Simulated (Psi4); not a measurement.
**U-wB97X-V/def2-SVP (core potential) run of InSiH3ClO (SMILES [SiH3][O][In][Cl])**

Aim: the vertical ionisation energy of InSiH3ClO at U-wB97X-V/def2-SVP (core potential), from 2 runs. 

The results are computed with Psi4 1.11.

2 further runs of the same task are left out: 2 set aside as unsound or not needed. Runs told in other sessions of the task aren't counted.

## 1. Starting point

The species is InSiH3ClO (7 atoms), meant as a doublet with charge 0. SMILES: `[SiH3][O][In][Cl]`. Geometry: relaxed at PBE0-D4/def2-TZVP. This is one conformer, not always the lowest.

Bond lengths: Si1–O2 1.634 Å, O2–In3 1.993 Å, In3–Cl4 2.351 Å, Si1–H5 1.491 Å, Si1–H6 1.486 Å, Si1–H7 1.491 Å. Angles: Si1–O2–In3 137.3°, O2–In3–Cl4 115.6°, O2–Si1–H5 111.6°, O2–Si1–H6 108.5°, O2–Si1–H7 111.6°, H5–Si1–H6 108.8°, H5–Si1–H7 107.5°, H6–Si1–H7 108.8°.

## 2. A single-point energy at U-wB97X-V/def2-SVP (core potential)

File job.inp:

```
memory 2.2 GB

molecule {
  0 2
  Si     0.016600     1.144600     0.460800
  O      0.203700    -0.441600     0.114500
  In    -0.437600    -1.723300    -1.270600
  Cl     0.330700    -3.933200    -1.041200
  H      0.496200     2.009500    -0.655300
  H      0.803700     1.457800     1.681900
  H     -1.413400     1.486100     0.709900
  symmetry c1
}

set basis def2-SVP
set reference uks
set puream true
set e_convergence 1e-09
set d_convergence 1e-08
set scf_type pk
set dft_radial_points 99
set dft_spherical_points 590
set maxiter 100

energy("wb97x-v")
print_variables()
```

Launch:

```
psi4 -i job.inp -o job.out -n 1
```

job.out, cut to the lines that bear on the results:

```text
[...]
    !!!  WARNING: ECP capability is in beta. Please check occupations closely.  !!!
[...]
  Running in c1 symmetry.
[...]
  Nuclear repulsion =  283.742748487817153
[...]
  Multiplicity = 2
[...]
  Nalpha       = 32
  Nbeta        = 31
[...]
    Number of basis functions: 91
[...]
   @UKS iter   1: -1016.21557861420388   -1.42991e+00   8.01233e-03 ADIIS/DIIS
[...]
   @UKS iter  14: -1016.46480003083468   -1.68257e-11   7.48087e-09 DIIS
[...]
   @S^2 Observed:                7.557602332E-01
[...]
    Orbital Energies [Eh]
    ---------------------
    Alpha Occupied:
       1A   -101.474325     2A    -66.144389     3A    -19.213430
       4A     -9.537727     5A     -7.298623     6A     -7.291070
       7A     -7.290733     8A     -5.402894     9A     -4.820705
      10A     -3.757823    11A     -3.755740    12A     -3.755593
      13A     -3.234026    14A     -3.228586    15A     -3.225007
      16A     -1.081741    17A     -0.951580    18A     -0.918399
      19A     -0.916862    20A     -0.916294    21A     -0.909668
      22A     -0.886287    23A     -0.651838    24A     -0.555499
      25A     -0.491332    26A     -0.486002    27A     -0.478798
      28A     -0.420476    29A     -0.418270    30A     -0.413224
      31A     -0.399890    32A     -0.331268
[...]
  @UKS Final Energy: -1016.46480003083468
   => Energetics <=
    Nuclear Repulsion Energy =            283.7427484878171526
    One-Electron Energy =               -2042.6926848100322331
    Two-Electron Energy =                 797.4409604599245540
    DFT Exchange-Correlation Energy =     -55.2086186485095851
    Empirical Dispersion Energy =           0.0000000000000000
    VV10 Nonlocal Energy =                  0.2527944799655052
    Total Energy =                      -1016.4648000308346809
  UHF NO Occupations:
  HONO-2 :   30  A 1.9987318
  HONO-1 :   31  A 1.9985721
[...]
 Multipole Moments:
 ------------------------------------------------------------------------------------
     Multipole            Electronic (a.u.)      Nuclear  (a.u.)        Total (a.u.)
 ------------------------------------------------------------------------------------
 L = 1.  Multiply by 2.5417464519 to convert [e a0] to [Debye]
 Dipole X            :        -18.4232953           17.7941357           -0.6291596
 Dipole Y            :        -22.5900164           23.0309262            0.4409098
 Dipole Z            :        -34.3875605           33.6771639           -0.7103966
 Magnitude           :                                                    1.0463778
[...]
```

Run time: 78 s. Hardware: 1 thread of Intel Xeon 6975P-C (Granite Rapids), shared host; peak memory 1.2 GiB.

## 3. The singlet cation at the same level

File input.dat:

```
memory 2200 MB

molecule {
  1 1
  Si     0.03136945     2.16298052     0.87078580
  O      0.38493721    -0.83450306     0.21637364
  In    -0.82694415    -3.25656503    -2.40108601
  Cl     0.62493243    -7.43267079    -1.96758284
  H      0.93768210     3.79740465    -1.23833753
  H      1.51877289     2.75484274     3.17833037
  H     -2.67093890     2.80832199     1.34151658
  units au
  symmetry c1
}

set globals {
  basis                def2-SVP
  puream               true
  e_convergence        1e-09
  d_convergence        1e-08
  scf_type             pk
  dft_radial_points    99
  dft_spherical_points 590
}

E, wfn = energy('wb97x-v', return_wfn=True)
```

Launch:

```
psi4 -n 1 input.dat output.dat
```

output.dat, cut to the lines that bear on the results:

```text
[...]
    !!!  WARNING: ECP capability is in beta. Please check occupations closely.  !!!
[...]
  Running in c1 symmetry.
[...]
  Nuclear repulsion =  283.742748805368649
[...]
  Multiplicity = 1
[...]
  Nalpha       = 31
  Nbeta        = 31
[...]
    Number of basis functions: 91
[...]
   @RKS iter   1: -1015.86740977317800   -1.06517e+00   7.41606e-03 ADIIS/DIIS
[...]
   @RKS iter  15: -1016.13136860980444   -4.32010e-12   2.96167e-09 DIIS
[...]
    Orbital Energies [Eh]
    ---------------------
    Doubly Occupied:
       1A   -101.709299     2A    -66.300823     3A    -19.442627
       4A     -9.770640     5A     -7.533393     6A     -7.522463
       7A     -7.522271     8A     -5.561471     9A     -5.088319
      10A     -3.917632    11A     -3.913292    12A     -3.913236
      13A     -3.500330    14A     -3.498573    15A     -3.491249
      16A     -1.299190    17A     -1.198946    18A     -1.184119
      19A     -1.182979    20A     -1.179186    21A     -1.168041
      22A     -1.117262    23A     -0.832547    24A     -0.740145
      25A     -0.678770    26A     -0.677823    27A     -0.674691
      28A     -0.627538    29A     -0.625425    30A     -0.570948
      31A     -0.568746
[...]
  @RKS Final Energy: -1016.13136860980444
   => Energetics <=
    Nuclear Repulsion Energy =            283.7427488053686488
    One-Electron Energy =               -2028.9241305220027698
    Two-Electron Energy =                 783.8518903505239450
    DFT Exchange-Correlation Energy =     -55.0525716759925530
    Empirical Dispersion Energy =           0.0000000000000000
    VV10 Nonlocal Energy =                  0.2506944322983187
    Total Energy =                      -1016.1313686098044400
[...]
 Multipole Moments:
 ------------------------------------------------------------------------------------
     Multipole            Electronic (a.u.)      Nuclear  (a.u.)        Total (a.u.)
 ------------------------------------------------------------------------------------
 L = 1.  Multiply by 2.5417464519 to convert [e a0] to [Debye]
 Dipole X            :        -18.7380854           17.7941357           -0.9439498
 Dipole Y            :        -22.5874401           23.0309262            0.4434861
 Dipole Z            :        -34.8261841           33.6771639           -1.1490202
 Magnitude           :                                                    1.5517631
[...]
```

Run time: 80 s. Hardware: 1 thread of Intel Xeon 6975P-C (Granite Rapids), shared host; peak memory 1.2 GiB.

## 4. Results

At U-wB97X-V/def2-SVP (core potential):

| quantity | value |
| --- | --- |
| doublet InSiH3ClO: total energy | -1016.46480 Eh |
| doublet InSiH3ClO: dipole moment | 2.66 D |
| doublet InSiH3ClO: HOMO energy (highest over α and β) | -9.01 eV |
| doublet InSiH3ClO: LUMO energy (lowest over α and β) | -2.37 eV |
| doublet InSiH3ClO: ⟨S²⟩ | 0.756 |
| singlet cation: total energy | -1016.13137 Eh |
| singlet cation: HOMO energy | -15.48 eV |
| singlet cation: LUMO energy | -9.11 eV |
| singlet cation: HOMO–LUMO gap | 6.36 eV |
| vertical ionisation energy (to the singlet cation) | 9.073 eV |

What this shows: Removing an electron at fixed nuclei costs 9.07 eV (875 kJ/mol).
